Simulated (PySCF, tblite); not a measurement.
# C₆H₁₀GeO₃: geometry, infrared bands and NMR shifts

What infrared bands and NMR shifts should C₆H₁₀GeO₃ (`C=C1C[O][Ge@@H]([C](=O)OC)[CH2]1`) show?

The runs use tblite 0.8.0 and PySCF 2.14.0, with density-fitted response routines of our own; the level of theory stands in each step. All values are computed, except where a source is named. Atoms are numbered from 0 throughout.

### Step 1. The molecule as given

20 atoms, charge 0, multiplicity 1; geometry from: force field or distance geometry start.

Bonds of the start (Å): C0–C1 1.32, C1–C2 1.49, C2–O3 1.41, O3–Ge4 1.82, Ge4–C5 1.88, C5–O6 1.27, C5–O7 1.40, O7–C8 1.42, Ge4–C9 1.97, C9–C1 1.52, C0–H10 1.09, C0–H11 1.11, C2–H12 1.13, C2–H13 1.11, Ge4–H14 1.54, C8–H15 1.12, C8–H16 1.08, C8–H17 1.09, C9–H18 1.08, C9–H19 1.11.

### Step 2. Optimising the geometry with GFN2-xTB

The job: settings as JSON, then the geometry in Å.

```
{"job": {"kind": "relax", "xc": "GFN2-xTB", "basis": "xTB"}, "charge": 0, "multiplicity": 1}
C     -3.583200    -0.309600    -0.342900
C     -2.325300    -0.072800    -0.021100
C     -1.579900     1.214500     0.057300
O     -0.615100     1.218400    -0.975000
Ge     0.100400    -0.451300    -0.828700
C      1.820300    -0.468100    -0.066400
O      2.300000    -1.451300     0.586500
O      2.642900     0.651400    -0.200600
C      3.933100     0.597400     0.389600
C     -1.300000    -1.118100     0.391100
H     -3.953100    -1.338000    -0.333300
H     -4.268400     0.520300    -0.617500
H     -2.328600     2.050200    -0.075200
H     -1.087200     1.341200     1.047400
H      0.015200    -1.131700    -2.205900
H      4.723900     0.806900    -0.370300
H      4.144300    -0.360000     0.851400
H      3.948300     1.405900     1.127200
H     -1.622900    -2.121900     0.142200
H     -0.969800    -0.972600     1.441200
```

Command:

```bash
$ OMP_NUM_THREADS=1 python probes_run.py task.json out
```

The driver reads the jobs from task.json and runs them one after another.

What it wrote:

```text
step      E/eV     max force
  0    -871.14903    6.603
  1    -871.55080    5.518
  2    -871.73541    1.601
  3    -871.78830    0.741
  4    -871.84600    0.506
  5    -871.86249    0.514
  6    -871.87947    0.346
  7    -871.89633    0.375
  8    -871.91156    0.394
  9    -871.92325    0.228
 10    -871.93571    0.245
 11    -871.94851    0.287
 12    -871.96257    0.273
 13    -871.97648    0.266
 14    -871.98856    0.251
 15    -871.99841    0.290
 16    -872.00775    0.336
 17    -872.01685    0.278
 18    -872.02458    0.190
 19    -872.03070    0.190
 20    -872.03610    0.205
 21    -872.04173    0.183
 22    -872.04784    0.176
 23    -872.05387    0.198
 24    -872.05937    0.195
 25    -872.06485    0.164
 26    -872.07051    0.153
 27    -872.07549    0.176
 28    -872.07911    0.148
 29    -872.08139    0.150
 30    -872.08276    0.089
 31    -872.08432    0.102
 32    -872.08600    0.116
 33    -872.08837    0.123
 34    -872.09005    0.094
 35    -872.09190    0.086
 36    -872.09332    0.096
 37    -872.09495    0.139
 38    -872.09671    0.141
 39    -872.09829    0.088
 40    -872.09938    0.074
 41    -872.10022    0.069
 42    -872.10105    0.091
 43    -872.10194    0.098
 44    -872.10293    0.058
 45    -872.10395    0.049
 46    -872.10440    0.069
 47    -872.10518    0.082
 48    -872.10570    0.065
 49    -872.10615    0.052
 50    -872.10652    0.045
 51    -872.10694    0.050
 52    -872.10737    0.056
 53    -872.10772    0.044
 54    -872.10797    0.030
 55    -872.10815    0.027
 56    -872.10833    0.033
 57    -872.10850    0.040
 58    -872.10871    0.040
 59    -872.10895    0.036
 60    -872.10920    0.036
 61    -872.10943    0.037
 62    -872.10963    0.036
 63    -872.10984    0.040
 64    -872.11006    0.047
 65    -872.11032    0.042
 66    -872.11059    0.036
 67    -872.11092    0.041
 68    -872.11135    0.055
 69    -872.11189    0.066
 70    -872.11253    0.063
 71    -872.11316    0.053
 72    -872.11380    0.054
 73    -872.11438    0.056
 74    -872.11490    0.051
 75    -872.11535    0.054
 76    -872.11579    0.062
 77    -872.11624    0.065
 78    -872.11667    0.071
 79    -872.11709    0.081
 80    -872.11767    0.071
 81    -872.11860    0.117
 82    -872.12061    0.168
 83    -872.12302    0.165
 84    -872.12475    0.419
 85    -872.12291    0.387
 86    -872.12772    0.172
 87    -872.12902    0.224
 88    -872.13236    0.477
 89    -872.13462    0.109
 90    -872.13771    0.222
 91    -872.14069    0.270
 92    -872.14234    0.117
 93    -872.14486    0.112
 94    -872.14806    0.162
 95    -872.14940    0.235
 96    -872.14716    0.472
 97    -872.15312    0.328
 98    -872.15478    0.152
 99    -872.15682    0.150
100    -872.16090    0.391
101    -872.16242    0.087
102    -872.16422    0.105
103    -872.16617    0.217
104    -872.16722    0.095
105    -872.16840    0.085
106    -872.16983    0.094
107    -872.17021    0.060
108    -872.17099    0.103
109    -872.17152    0.047
110    -872.17194    0.103
111    -872.17233    0.042
112    -872.17266    0.038
113    -872.17331    0.056
114    -872.17387    0.069
115    -872.17457    0.070
116    -872.17498    0.073
117    -872.17516    0.030
118    -872.17529    0.095
119    -872.17549    0.039
120    -872.17581    0.024
121    -872.17598    0.027
122    -872.17612    0.029
123    -872.17632    0.033
124    -872.17659    0.041
125    -872.17685    0.030
126    -872.17704    0.068
127    -872.17718    0.037
128    -872.17736    0.051
129    -872.17762    0.056
130    -872.17777    0.042
131    -872.17785    0.024
132    -872.17791    0.020
133    -872.17799    0.023
134    -872.17810    0.028
135    -872.17825    0.032
136    -872.17843    0.031
137    -872.17866    0.035
138    -872.17894    0.040
139    -872.17933    0.065
140    -872.17982    0.081
141    -872.18031    0.078
142    -872.18077    0.065
143    -872.18128    0.048
144    -872.18190    0.067
145    -872.18260    0.090
146    -872.18323    0.083
147    -872.18367    0.055
148    -872.18398    0.035
149    -872.18416    0.055
150    -872.18433    0.087
151    -872.18448    0.047
152    -872.18462    0.029
153    -872.18472    0.041
154    -872.18491    0.058
155    -872.18509    0.049
156    -872.18524    0.041
157    -872.18534    0.026
158    -872.18542    0.026
159    -872.18548    0.020
160    -872.18552    0.016
161    -872.18555    0.010
162    -872.18558    0.010
163    -872.18560    0.011
164    -872.18561    0.006
```

Along the way: (not every step is listed)

```
step  energy from step 0 (eV)  largest force (eV/Å)
   0                   0.0000                6.6030
   1                  -0.4018                5.5182
   2                  -0.5864                1.6011
   3                  -0.6393                0.7413
   4                  -0.6970                0.5060
   5                  -0.7135                0.5143
   6                  -0.7304                0.3461
   7                  -0.7473                0.3747
   8                  -0.7625                0.3941
  23                  -0.9048                0.1981
  38                  -0.9477                0.1408
  53                  -0.9587                0.0444
  68                  -0.9623                0.0548
  83                  -0.9740                0.1648
  98                  -1.0057                0.1524
 113                  -1.0243                0.0557
 128                  -1.0283                0.0510
 143                  -1.0322                0.0477
 158                  -1.0364                0.0262
 159                  -1.0364                0.0195
 160                  -1.0365                0.0156
 161                  -1.0365                0.0104
 162                  -1.0365                0.0104
 163                  -1.0366                0.0109
 164                  -1.0366                0.0064
```

Close pairs (by a distance rule), those that changed most:

```
  bond  before (Å)  after (Å)  change (Å)
Ge4–C5       1.881      2.018      +0.137
 C5–O6       1.274      1.198      -0.076
 C5–O7       1.396      1.322      -0.074
C2–H12       1.130      1.094      -0.036
C0–H11       1.111      1.077      -0.034
O3–Ge4       1.822      1.792      -0.031
C8–H15       1.117      1.086      -0.030
Ge4–C9       1.973      2.001      +0.028
```

The final coordinates are the input of the step that follows.

### Step 3. Infrared spectrum with GFN2-xTB

The job: settings as JSON, then the geometry in Å.

```
{"job": {"kind": "ir", "xc": "GFN2-xTB", "basis": "xTB"}, "charge": 0, "multiplicity": 1}
C     -3.705341    -0.432724    -0.146077
C     -2.420708    -0.155684    -0.005954
C     -1.878859     1.250185     0.070561
O     -0.607882     1.354695    -0.544254
Ge     0.231432    -0.218770    -0.718165
C      1.917460    -0.119732     0.386292
O      1.991868    -0.189727     1.579759
O      2.930155     0.074170    -0.440961
C      4.225808     0.238285     0.142331
C     -1.337593    -1.186783     0.060958
H     -4.063507    -1.447092    -0.195703
H     -4.449582     0.343517    -0.195556
H     -2.549163     1.951672    -0.434295
H     -1.797198     1.550585     1.124016
H      0.588768    -0.315219    -2.197887
H      4.896042     0.505870    -0.669834
H      4.542284    -0.694841     0.611379
H      4.196789     1.025364     0.897136
H     -1.621126    -2.113553    -0.431774
H     -1.094794    -1.409541     1.104993
```

What it wrote:

```text
mode    cm-1     km/mol
  1      23.5      1.53
  2      29.5      2.03
  3      46.1      0.16
  4      66.5      1.15
  5      89.2      1.72
  6     118.1      3.16
  7     177.6      5.72
  8     191.7      9.84
  9     275.3     19.89
 10     302.5     13.59
 11     343.6     31.19
 12     357.2     13.64
 13     392.9     13.10
 14     490.7     56.41
 15     521.4     73.65
 16     553.7     28.12
 17     574.9     38.61
 18     629.8    115.69
 19     670.2     52.56
 20     686.8     20.05
 21     754.5    112.18
 22     770.7      6.58
 23     854.1     14.96
 24     892.7     26.08
 25     948.7      1.93
 26     961.3     10.97
 27     969.3      1.43
 28    1041.3    131.21
 29    1073.0      2.60
 30    1104.0    187.16
 31    1111.5      3.81
 32    1132.6      2.02
 33    1158.9     68.26
 34    1192.4      1.69
 35    1241.8     27.25
 36    1295.8      7.21
 37    1375.8      9.80
 38    1405.6      3.61
 39    1417.0      2.13
 40    1438.3     10.03
 41    1454.5      4.45
 42    1467.2      1.86
 43    1725.0     21.19
 44    1769.8    507.43
 45    1813.2    346.21
 46    2870.1     45.40
 47    2914.1     16.44
 48    2941.7     42.97
 49    2988.0     11.71
 50    2997.4      9.17
 51    3004.7     17.01
 52    3049.3      5.00
 53    3103.5     20.50
 54    3129.5     35.25
```

Which atoms move in the most intense modes:

```
cm⁻¹  km/mol                                 atoms
 521    73.7                              H14 67 %
 630   115.7                              H14 66 %
 754   112.2           C9 17 %, H19 17 %, H18 15 %
1041   131.2                      C2 50 %, O3 38 %
1104   187.2   C5 31 %, O7 27 %, C8 12 %, H15 11 %
1159    68.3  O7 33 %, H15 18 %, C5 13 %, H17 12 %
1770   507.4                      C5 60 %, O6 37 %
1813   346.2                              H14 96 %
```

### Step 4. NMR shieldings: PBE0/pcSseg-1

The job, as its differences from that of step 3:

```diff
@@ -1,2 +1,2 @@
-{"job": {"kind": "ir", "xc": "GFN2-xTB", "basis": "xTB"}, "charge": 0, "multiplicity": 1}
+{"job": {"kind": "nmr", "xc": "PBE0", "basis": "pcSseg-1"}, "charge": 0, "multiplicity": 1}
 C     -3.705341    -0.432724    -0.146077
```

Level: GIAO PBE0/pcSseg-1 NMR shielding, non-relativistic, gas phase.

What it wrote:

```text
coarse grid: 78760 points
cycle   1  E = -2535.9950888883  dE =  9.186e-01  |g| = 1.399e+00  |ddm| = 4.267e+00
cycle   2  E = -2535.2965443001  dE =  6.985e-01  |g| = 2.360e+00  |ddm| = 2.514e+00
cycle   3  E = -2536.2381442509  dE = -9.416e-01  |g| = 4.307e-01  |ddm| = 1.940e+00
cycle   4  E = -2536.2672474763  dE = -2.910e-02  |g| = 1.742e-01  |ddm| = 3.424e-01
cycle   5  E = -2536.2718339418  dE = -4.586e-03  |g| = 5.548e-02  |ddm| = 1.222e-01
cycle   6  E = -2536.2723379302  dE = -5.040e-04  |g| = 1.539e-02  |ddm| = 4.842e-02
cycle   7  E = -2536.2723818243  dE = -4.389e-05  |g| = 3.970e-03  |ddm| = 1.646e-02
cycle   8  E = -2536.2723844421  dE = -2.618e-06  |g| = 1.138e-03  |ddm| = 3.196e-03
final grid: 167632 points
cycle   9  E = -2536.2724490256  dE =  2.063e-07  |g| = 1.718e-03  |ddm| = 2.665e-03
cycle  10  E = -2536.2724480519  dE =  9.736e-07  |g| = 2.942e-03  |ddm| = 2.518e-03
cycle  11  E = -2536.2724494958  dE = -1.444e-06  |g| = 4.035e-04  |ddm| = 1.655e-03
cycle  12  E = -2536.2724495256  dE = -2.980e-08  |g| = 4.165e-05  |ddm| = 2.695e-04
cycle  13  E = -2536.2724495259  dE = -3.297e-10  |g| = 1.367e-05  |ddm| = 4.725e-05
converged SCF energy = -2536.2724495259

GIAO shielding tensors (ppm)
atom      isotropic    diamagn.    paramagn.     s11        s22        s33       span
  0 C       73.329     247.321    -173.992    -30.685     92.136    158.537    189.222
  1 C       29.796     264.046    -234.250    -84.347     38.251    135.484    219.831
  2 C      109.705     240.421    -130.716     75.627    103.349    150.138     74.512
  3 O      295.764     402.149    -106.385    248.793    269.283    369.216    120.422
  4 Ge    1305.907    2755.587   -1449.680   1196.122   1321.835   1399.764    203.642
  5 C        4.499     261.944    -257.445    -89.678     37.097     66.078    155.755
  6 O     -140.990     404.320    -545.310   -461.027   -244.266    282.322    743.349
  7 O      119.656     403.326    -283.669    -73.812    209.126    223.656    297.468
  8 C      133.861     240.651    -106.790    102.390    119.938    179.254     76.863
  9 C      162.535     252.910     -90.375    139.336    159.483    188.785     49.449
 10 H       26.402      29.365      -2.963     23.008     24.685     31.512      8.504
 11 H       26.419      28.546      -2.127     23.409     24.721     31.126      7.717
 12 H       27.026      29.496      -2.470     22.049     26.431     32.598     10.549
 13 H       27.030      29.657      -2.627     22.254     25.852     32.982     10.728
 14 H       25.804      29.473      -3.669     19.175     21.055     37.182     18.007
 15 H       27.957      26.271       1.686     24.204     26.341     33.325      9.121
 16 H       27.890      26.300       1.590     23.771     25.782     34.118     10.346
 17 H       27.480      27.100       0.379     23.567     25.711     33.162      9.594
 18 H       29.575      32.790      -3.215     25.038     27.974     35.713     10.675
 19 H       29.059      32.238      -3.179     23.607     27.748     35.823     12.216
```

Run time: 2.3 min. Hardware: 1 thread of Arm Neoverse N1, shared host; peak memory 1.1 GiB.

The references, computed at this level on geometries of the same kind, shield at (ppm): ¹H TMS 31.72, ¹³C TMS 186.9, ¹⁷O H2O 336.1, ⁷³Ge GeMe4 1331. Their shielding less the atom's gives the shift. The references are single molecules in the gas phase, so shifts against H2O, NH3, PH3, H3PO4 or CFCl3 are not on the usual liquid scales and can be off by tens of ppm. Atoms listed in one row are averaged.

```
        atoms                                                     environment  σ (ppm)  δ (ppm)
           C5                                                 carbonyl carbon      4.5    182.4
           C1                                 fully substituted alkene carbon     29.8    157.1
           C0                                            terminal =CH2 carbon     73.3    113.6
           C2                                     allylic sp3 CH2 bonded to O    109.7     77.2
           C8                                       methyl carbon bonded to O    133.9     53.1
           C9                                    allylic sp3 CH2 bonded to Ge    162.5     24.4
          H14  hydrogen on a germanium bonded to 2 C, O, in a 5-membered ring    25.80     5.91
          H10                              hydrogen on a terminal =CH2 carbon    26.40     5.32
          H11                              hydrogen on a terminal =CH2 carbon    26.42     5.30
          H12                      hydrogen on an allylic sp3 CH2 bonded to O    27.03     4.69
          H13                      hydrogen on an allylic sp3 CH2 bonded to O    27.03     4.69
H15, H16, H17                         hydrogen on a methyl carbon bonded to O    27.78     3.94
          H19                     hydrogen on an allylic sp3 CH2 bonded to Ge    29.06     2.66
          H18                     hydrogen on an allylic sp3 CH2 bonded to Ge    29.58     2.14
           O6                                           ester carbonyl oxygen   -141.0    477.1
           O7                                             ester alkoxy oxygen    119.7    216.4
           O3                    oxygen bonded to C, Ge, in a 5-membered ring    295.8     40.3
          Ge4             germanium bonded to 2 C, O, H, in a 5-membered ring     1306       25
```

The run also stored atomic charges by several schemes (e):

```
atoms  Mulliken    IAO  Hirshfeld  ESP fit
   C0     -0.05  -0.34      -0.11    -0.72
   C1     -0.49   0.01       0.00     0.38
   C2      0.26  -0.06      -0.01    -0.02
   O3     -0.71  -0.62      -0.26    -0.43
  Ge4      0.96   0.91       0.43     0.37
   C5      0.18   0.30       0.12     0.63
   O6     -0.40  -0.44      -0.26    -0.50
   O7     -0.46  -0.32      -0.10    -0.34
   C8     -0.05  -0.22      -0.03    -0.22
   C9     -0.38  -0.51      -0.15    -0.36
```

Mayer bond orders: C0–C1 2.00, C1–C2 0.99, C2–O3 0.91, O3–Ge4 0.84, Ge4–C5 0.69, C5–O6 1.88, C5–O7 1.08, O7–C8 0.85, Ge4–C9 0.95, C9–C1 0.99.

Ring of atoms C1, C2, O3, Ge4, C9: NICS(0) -4.7, NICS(1) -3.0, NICS(1)zz -3.3 ppm (means of both faces).

Orbitals, density, ELF and potential are computed afterwards from the orbital file.

Frontier orbitals at PBE0/pcSseg-1, with the share of their density that lies nearest to each atom:

```
orbital  energy (eV)                     lies on
   HOMO        -7.05   O3 23 %; C0 17 %; C1 12 %
   LUMO        -0.87  C5 27 %; Ge4 19 %; O6 15 %
```

ELF in a plane through or near 8 of the atoms.

Ten even steps from '0' (0.00) to '9' (1.00):
```
0000000000000000000000000000
0000000000000000000000000000
0000000000000000000000000000
0000000000000000013200000000
0000000000000120048810000000
0000001000001562279920000000
0000035000001785459800300000
0000168201110586325109980000
0000278323451353497239991000
0000342567385121272659990000
0000372567385125664843510000
0000699245485258395648600000
0000899012463466952189930000
0000596000110135893089940000
0000031000000013996039810000
0000000000000001894000000000
0000000000000000340000000000
0000000000000000000000000000
0000000000000000000000000000
0000000000000000000000000000
```
The map spans 15.0 Å across and 9.3 Å up, centred on the molecule. Atoms in the plane (x, y in Å): C0 (3.7, -0.3), C1 (2.4, -0.1), C2 (1.8, 1.3), C5 (-1.9, -0.2), C8 (-4.2, 0.1), C9 (1.4, -1.1), H10 (4.1, -1.3), H11 (4.4, 0.5).

log10 of the density (e/Å³) in the same plane.

Values, 10 rows by 14 columns:
```
-4.0 -4.0 -4.0 -4.0 -4.0 -4.0 -4.0 -4.0 -4.0 -4.0 -4.0 -4.0 -4.0 -4.0
-4.0 -4.0 -4.0 -4.0 -4.0 -4.0 -4.0 -3.5 -2.9 -2.6 -3.3 -4.0 -4.0 -4.0
-4.0 -4.0 -3.6 -3.2 -3.8 -4.0 -2.7 -1.6 -1.5 -1.1 -2.1 -3.6 -4.0 -4.0
-4.0 -3.4 -2.1 -1.4 -2.2 -2.3 -1.5 -0.2  0.0  0.0 -1.6 -2.0 -3.3 -4.0
-4.0 -2.6 -1.0  0.1 -0.6 -0.6 -0.9 -0.3 -0.2  0.0 -0.5 -0.3 -2.4 -4.0
-4.0 -2.6 -0.8  0.3  0.1  0.9 -0.2 -0.3 -0.1  1.0  1.2 -0.5 -2.5 -4.0
-4.0 -2.9 -1.2 -0.5 -1.1 -0.7 -0.9 -0.5  1.5 -0.5 -0.1 -0.6 -2.7 -4.0
-4.0 -3.8 -2.6 -2.2 -2.7 -2.4 -2.2 -1.5 -0.2 -1.1 -1.5 -1.6 -3.3 -4.0
-4.0 -4.0 -4.0 -4.0 -4.0 -4.0 -3.6 -2.7 -1.8 -2.3 -3.2 -3.4 -4.0 -4.0
-4.0 -4.0 -4.0 -4.0 -4.0 -4.0 -4.0 -4.0 -3.7 -4.0 -4.0 -4.0 -4.0 -4.0
```
The map spans 15.0 Å across and 9.3 Å up, centred on the molecule. Atoms in the plane (x, y in Å): C0 (3.7, -0.3), C1 (2.4, -0.1), C2 (1.8, 1.3), C5 (-1.9, -0.2), C8 (-4.2, 0.1), C9 (1.4, -1.1), H10 (4.1, -1.3), H11 (4.4, 0.5).

On the surface of density 0.002 e/bohr³ the electrostatic potential runs from -1.60 V near O3 to 1.33 V near Ge4.

### Step 5. Results

| quantity | value |
| --- | --- |
| strongest single infrared mode (GFN2-xTB) | 1770 cm⁻¹, 507 km/mol |
| zero-point energy (GFN2-xTB) | 91.4 kcal/mol |
| ¹³C shifts against TMS (PBE0/pcSseg-1) | 182.4, 157.1, 113.6, 77.2, 53.1, 24.4 ppm |
| ¹H shifts against TMS (PBE0/pcSseg-1, means over atoms taken as alike) | 5.91, 5.32, 5.30, 4.69, 4.69, 3.94, 2.66, 2.14 ppm |
| ¹⁷O shifts against H2O (PBE0/pcSseg-1) | 477.1, 216.4, 40.3 ppm |
| ⁷³Ge shifts against GeMe4 (PBE0/pcSseg-1) | 25 ppm |
| surface potential, least and greatest | -1.60 V and 1.33 V |

In words: Over 164 steps the energy fell by 1.037 eV; of the close pairs, Ge4–C5 changed most, 1.881 to 2.018 Å. All 54 modes are real, so the xTB geometry is a minimum. The strongest single mode, at 1770 cm⁻¹, moves mainly C5 and O6. GFN2-xTB is a fitted tight-binding method: band positions and strengths are rough. Its intensities can rank the bands wrongly. At PBE0/pcSseg-1: Shielding is most anisotropic at O6 (span 743 ppm, paramagnetic term -545 ppm). At PBE0/pcSseg-1, counted by nearest atom on the grid, the HOMO lies on O3 23 %; C0 17 %, the LUMO on C5 27 %; Ge4 19 %. Spin-orbit coupling is left out, which matters for shieldings and couplings at and beside the heavy atoms.
